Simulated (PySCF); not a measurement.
**BAsN2H6 (SMILES NB(N)[AsH2]) at 6 levels**

Aim: a comparison of 6 runs (HF/STO-3G, HF/6-31G*, HF/def2-SVP, B3LYP/6-31G*, PBE/6-31G*) of BAsN2H6. The job is set up through a Python script.

Program for the calculation: PySCF 2.14.0.

## 1. The structure to begin with

BAsN2H6 has 10 atoms, charge 0, and is taken as a singlet. As SMILES, `NB(N)[AsH2]`. The shape comes from GFN2-xTB, which is rough for such elements, and wasn't checked as a minimum.

Bond lengths: N1–B2 1.402 Å, B2–N3 1.404 Å, B2–As4 2.040 Å, N1–H5 1.007 Å, N1–H6 1.005 Å, N3–H7 1.006 Å, N3–H8 1.005 Å, As4–H9 1.508 Å, As4–H10 1.509 Å. Some angles: N1–B2–N3 118.9°, N1–B2–As4 121.3°, N3–B2–As4 119.7°, B2–N1–H5 123.9°, B2–N1–H6 123.1°, B2–N3–H7 123.8°, B2–N3–H8 123.2°, B2–As4–H9 93.4°, B2–As4–H10 94.5°, H5–N1–H6 113.0°.

## 2. Energy and forces at HF/STO-3G (run 1)

run.py

```python
import pyscf.grad
from pyscf import gto, scf

mol = gto.M(
    atom='''
N     -2.496498     0.003005    -0.790567
B     -0.051911    -0.387318     0.153389
N      1.263509    -2.580667    -0.555409
As     1.578998     2.117287     2.588452
H     -3.382062    -1.198615    -1.969605
H     -3.543671     1.527447    -0.359823
H      0.569469    -3.892439    -1.744312
H      3.012526    -2.990454     0.061208
H      3.313786     3.184699     0.595453
H     -0.264146     4.217094     2.021175
''',
    charge=0,
    max_memory=1860,
    unit='bohr',
    verbose=3,
    basis='sto-3g',
)

myscf = scf.RHF(mol)
myscf.conv_tol = 1e-10
myscf.kernel()
if not myscf.converged:
    myscf = myscf.newton().run(myscf.mo_coeff, myscf.mo_occ)

e_tot = myscf.e_tot
print('E = %.10f Eh' % e_tot)
grad = myscf.Gradients().kernel()
myscf.analyze()
```

Run with:

```
OMP_NUM_THREADS=1 python run.py
```

Standard output:

```text
converged SCF energy = -2344.71602445575
E = -2344.7160244558 Eh
--------------- RHF gradients ---------------
         x                y                z
0 N    -0.0121604355    -0.0023547277    -0.0068928979
1 B    -0.0025606731     0.0020365697    -0.0051210206
2 N     0.0039611471    -0.0143229763    -0.0053908189
3 As     0.0079413830    -0.0290903973     0.0389888942
4 H     0.0049866282     0.0074734209     0.0068710978
5 H     0.0077809992    -0.0086585290    -0.0015803752
6 H     0.0043223605     0.0078170864     0.0073236776
7 H    -0.0103492265     0.0038356545    -0.0031194062
8 H     0.0086205053     0.0133512960    -0.0198456311
9 H    -0.0125426880     0.0199126028    -0.0112335198
----------------------------------------------
**** MO energy ****
MO #1   energy= -427.539769317367  occ= 2
MO #2   energy= -54.4140116087296  occ= 2
MO #3   energy= -49.3120935519809  occ= 2
MO #4   energy= -49.3118107677281  occ= 2
MO #5   energy= -49.3108758233127  occ= 2
MO #6   energy= -15.2968402761185  occ= 2
MO #7   energy= -15.2948293267868  occ= 2
MO #8   energy= -7.38850721653376  occ= 2
MO #9   energy= -7.27821509877073  occ= 2
MO #10  energy= -5.21702135588781  occ= 2
MO #11  energy= -5.21585264022177  occ= 2
MO #12  energy= -5.21040031075145  occ= 2
MO #13  energy= -1.10129043480219  occ= 2
MO #14  energy= -1.09518094561483  occ= 2
MO #15  energy= -1.09418713115025  occ= 2
MO #16  energy= -1.08929932300554  occ= 2
MO #17  energy= -1.08766550535043  occ= 2
MO #18  energy= -1.08566048269974  occ= 2
MO #19  energy= -1.05512970835498  occ= 2
MO #20  energy= -0.736203569217654 occ= 2
MO #21  energy= -0.64363631622902  occ= 2
MO #22  energy= -0.604180630353697 occ= 2
MO #23  energy= -0.595301882564935 occ= 2
MO #24  energy= -0.516394203934318 occ= 2
MO #25  energy= -0.421277907101627 occ= 2
MO #26  energy= -0.401155877518411 occ= 2
MO #27  energy= -0.356139998813601 occ= 2
MO #28  energy= -0.305548926425941 occ= 2
MO #29  energy= -0.252616976268131 occ= 2
MO #30  energy= 0.369768689460406  occ= 0
MO #31  energy= 0.427919067183287  occ= 0
MO #32  energy= 0.466479631436371  occ= 0
MO #33  energy= 0.603218819363334  occ= 0
MO #34  energy= 0.61671480266229   occ= 0
MO #35  energy= 0.645067075690036  occ= 0
MO #36  energy= 0.741761133932182  occ= 0
MO #37  energy= 0.750613225918256  occ= 0
MO #38  energy= 0.981998897859981  occ= 0
MO #39  energy= 0.989191297289028  occ= 0
 ** Mulliken atomic charges  **
charge of    0N =     -0.28188
charge of    1B =      0.09007
charge of    2N =     -0.28231
charge of    3As =      0.19174
charge of    4H =      0.12194
charge of    5H =      0.12527
charge of    6H =      0.12092
charge of    7H =      0.12491
charge of    8H =     -0.10160
charge of    9H =     -0.10906
Dipole moment(X, Y, Z, Debye): -0.92538, -0.98635, -1.77454
```

Wall time 3.3 s (1 thread of Intel Xeon at 2.70GHz, shared host); peak memory 0.12 GiB.

## 3. Energy and forces at HF/6-31G(d) (spherical functions) (run 2)

job.py

```python
# NB(N)[AsH2]
from pyscf import gto

mol = gto.M(
    atom=[
    ('N', (-1.321090, 0.001590, -0.418350)),
    ('B', (-0.027470, -0.204960, 0.081170)),
    ('N', (0.668620, -1.365630, -0.293910)),
    ('As', (0.835570, 1.120420, 1.369750)),
    ('H', (-1.789710, -0.634280, -1.042270)),
    ('H', (-1.875230, 0.808290, -0.190410)),
    ('H', (0.301350, -2.059790, -0.923050)),
    ('H', (1.594160, -1.582480, 0.032390)),
    ('H', (1.753580, 1.685270, 0.315100)),
    ('H', (-0.139780, 2.231590, 1.069560)),
],
    verbose=4,
    max_memory=1860,
    basis='6-31g*',
    charge=0,
)

calc0 = mol.RHF()
calc0.conv_tol = 1e-10
calc0.kernel()
if not calc0.converged:
    calc0 = calc0.newton().run(calc0.mo_coeff, calc0.mo_occ)

etot = calc0.e_tot
print(f'total energy: {etot:.8f} hartree')
grad = calc0.nuc_grad_method().kernel()
calc0.analyze()
```

Run with:

```
OMP_NUM_THREADS=1 python job.py
```

Standard output:

```text
PySCF version 2.14.0

[... 83 lines left out ...]
Two-electron Energy =                 1165.710247747553694
[... 9 lines left out ...]
MO #6   energy= -15.5355451989998  occ= 2
[... 7 lines left out ...]
MO #14  energy= -2.0712877536089   occ= 2
[... 7 lines left out ...]
MO #22  energy= -0.669493755497593 occ= 2
[... 7 lines left out ...]
MO #30  energy= 0.158330105841617  occ= 0
[... 7 lines left out ...]
MO #38  energy= 0.36244444160094   occ= 0
[... 7 lines left out ...]
MO #46  energy= 0.760769260396325  occ= 0
[... 7 lines left out ...]
MO #54  energy= 1.00955088626084   occ= 0
[... 7 lines left out ...]
MO #62  energy= 1.38166177788906   occ= 0
[... 7 lines left out ...]
MO #70  energy= 1.97884148727653   occ= 0
[... 7 lines left out ...]
MO #78  energy= 2.83645609659854   occ= 0
[... 7 lines left out ...]
MO #86  energy= 4.54848711099073   occ= 0
[... 60 lines left out ...]
pop of  3 As 5pz          0.00418
pop of  3 As 3dxy         1.99991
pop of  3 As 3dyz         1.99995
pop of  3 As 3dz^2        1.99997
pop of  3 As 3dxz         1.99994
pop of  3 As 3dx2-y2      1.99997
pop of  3 As 4dxy         0.00876
pop of  3 As 4dyz         0.00632
pop of  3 As 4dz^2        0.00362
pop of  3 As 4dxz         0.00844
pop of  3 As 4dx2-y2      0.00066
pop of  3 As 5dxy         0.00105
pop of  3 As 5dyz         0.00068
pop of  3 As 5dz^2        0.00034
pop of  3 As 5dxz         0.00085
pop of  3 As 5dx2-y2      0.00009
pop of  4 H 1s            0.77541
pop of  4 H 2s            0.01316
pop of  5 H 1s            0.76634
pop of  5 H 2s            0.01316
pop of  6 H 1s            0.77457
pop of  6 H 2s            0.01320
pop of  7 H 1s            0.76900
pop of  7 H 2s            0.01316
pop of  8 H 1s            1.03723
pop of  8 H 2s            0.00238
pop of  9 H 1s            1.05008
pop of  9 H 2s            0.00218
 ** Mulliken atomic charges  **
charge of    0N =     -0.48673
charge of    1B =      0.14710
charge of    2N =     -0.48979
charge of    3As =      0.05927
charge of    4H =      0.21143
charge of    5H =      0.22050
charge of    6H =      0.21223
charge of    7H =      0.21784
charge of    8H =     -0.03961
charge of    9H =     -0.05225
Dipole moment(X, Y, Z, Debye): -1.17171, -1.54298, -1.97860
```

It took 25 s on 1 thread of Intel Xeon at 2.70GHz, shared host; peak memory 0.17 GiB.

Runs 3 to 5 aren't shown in full; the table further down has their settings and results.

## 4. Energy and gradient at B3LYP/6-31G(d) (Cartesian functions) (run 6)

input.py

```python
from pyscf import gto, dft

molecule = gto.Mole()
molecule.atom = [
    ('N', (-1.321090, 0.001590, -0.418350)),
    ('B', (-0.027470, -0.204960, 0.081170)),
    ('N', (0.668620, -1.365630, -0.293910)),
    ('As', (0.835570, 1.120420, 1.369750)),
    ('H', (-1.789710, -0.634280, -1.042270)),
    ('H', (-1.875230, 0.808290, -0.190410)),
    ('H', (0.301350, -2.059790, -0.923050)),
    ('H', (1.594160, -1.582480, 0.032390)),
    ('H', (1.753580, 1.685270, 0.315100)),
    ('H', (-0.139780, 2.231590, 1.069560)),
]
molecule.max_memory = 1860
molecule.cart = True
molecule.charge = 0
molecule.basis = '6-31g*'
molecule.verbose = 4
molecule.build()

mf = dft.RKS(molecule)
mf.xc = 'b3lyp'
mf.conv_tol = 1e-10
mf.grids.level = 5
mf.kernel()
if not mf.converged:
    mf = mf.newton().run(mf.mo_coeff, mf.mo_occ)

e_final = mf.e_tot
print('Final energy', e_final)
grad = mf.nuc_grad_method().kernel()
dip = mf.dip_moment()
pop, q = mf.mulliken_pop()
```

Run with:

```
OMP_NUM_THREADS=1 python input.py
```

Standard output:

```text
PySCF version 2.14.0

[... 79 lines left out ...]
converged SCF energy = -2373.67039378775
Final energy -2373.6703937877496
[... 12 lines left out ...]
Dipole moment(X, Y, Z, Debye): -1.22315, -1.60919, -2.09337
[... 64 lines left out ...]
pop of  3 As 3dxy         1.37703
pop of  3 As 3dxz         1.37766
pop of  3 As 3dyy         0.94242
pop of  3 As 3dyz         1.37736
pop of  3 As 3dzz         0.94276
pop of  3 As 4dxx         0.40280
pop of  3 As 4dxy         0.58658
pop of  3 As 4dxz         0.58597
pop of  3 As 4dyy         0.40246
pop of  3 As 4dyz         0.58617
pop of  3 As 4dzz         0.40302
pop of  3 As 5dxx         0.02810
pop of  3 As 5dxy         0.07130
pop of  3 As 5dxz         0.06740
pop of  3 As 5dyy         0.03078
pop of  3 As 5dyz         0.06184
pop of  3 As 5dzz         0.01797
pop of  4  H 1s           0.51027
pop of  4  H 2s           0.18830
pop of  5  H 1s           0.50834
pop of  5  H 2s           0.16998
pop of  6  H 1s           0.50978
pop of  6  H 2s           0.18639
pop of  7  H 1s           0.50873
pop of  7  H 2s           0.16737
pop of  8  H 1s           0.48660
pop of  8  H 2s           0.46393
pop of  9  H 1s           0.48928
pop of  9  H 2s           0.48130
 ** Mulliken atomic charges  **
charge of    0N =     -0.75120
charge of    1B =      0.49717
charge of    2N =     -0.75879
charge of    3As =     -0.31690
charge of    4H =      0.30143
charge of    5H =      0.32168
charge of    6H =      0.30383
charge of    7H =      0.32390
charge of    8H =      0.04946
charge of    9H =      0.02942
```

Run time: 57 s. Hardware: 1 thread of Intel Xeon at 2.70GHz, shared host; peak memory 0.9 GiB.

## 5. All runs side by side

```
run                               level  integration grid  Cartesian functions   energy (Eh)  dipole moment (D)  HOMO energy (eV)  LUMO energy (eV)  wall time
  1                           HF/STO-3G                 –                   no  -2344.716024               2.23             -6.87             10.06      3.3 s
  2     HF/6-31G* (spherical functions)                 –                   no  -2371.048509               2.77             -9.28              4.31       25 s
  3                         HF/def2-SVP                 –                   no  -2370.981055               2.73             -9.30              4.22       23 s
  4  B3LYP/6-31G* (spherical functions)                 5                   no  -2373.661901               2.90             -6.40              0.93       56 s
  5    PBE/6-31G* (spherical functions)                 5                   no  -2373.095022               3.01             -5.21              0.31       67 s
  6  B3LYP/6-31G* (Cartesian functions)                 5                  yes  -2373.670394               2.91             -6.40              0.93       57 s
```

## 6. What came out

| quantity | value |
| --- | --- |
| run 6: total energy | -2373.67039 Eh |
| run 6: dipole moment | 2.91 D |
| run 6: HOMO energy | -6.40 eV |
| run 6: LUMO energy | 0.93 eV |
| run 6: HOMO–LUMO gap | 7.33 eV |
| run 6: largest force on an atom | 0.646 eV/Å |

What this shows: The dipole moment (its size) runs from 2.23 D (HF/STO-3G) to 3.01 D (PBE/6-31G*). The two ends differ in method and basis. The HOMO–LUMO gap runs from 5.53 eV (PBE/6-31G*) to 16.94 eV (HF/STO-3G). Totals of different functionals can't be ranked against each other. In run 1 the basis is minimal, so the values are rough. All runs together took 3.9 min, the longest 67 s.
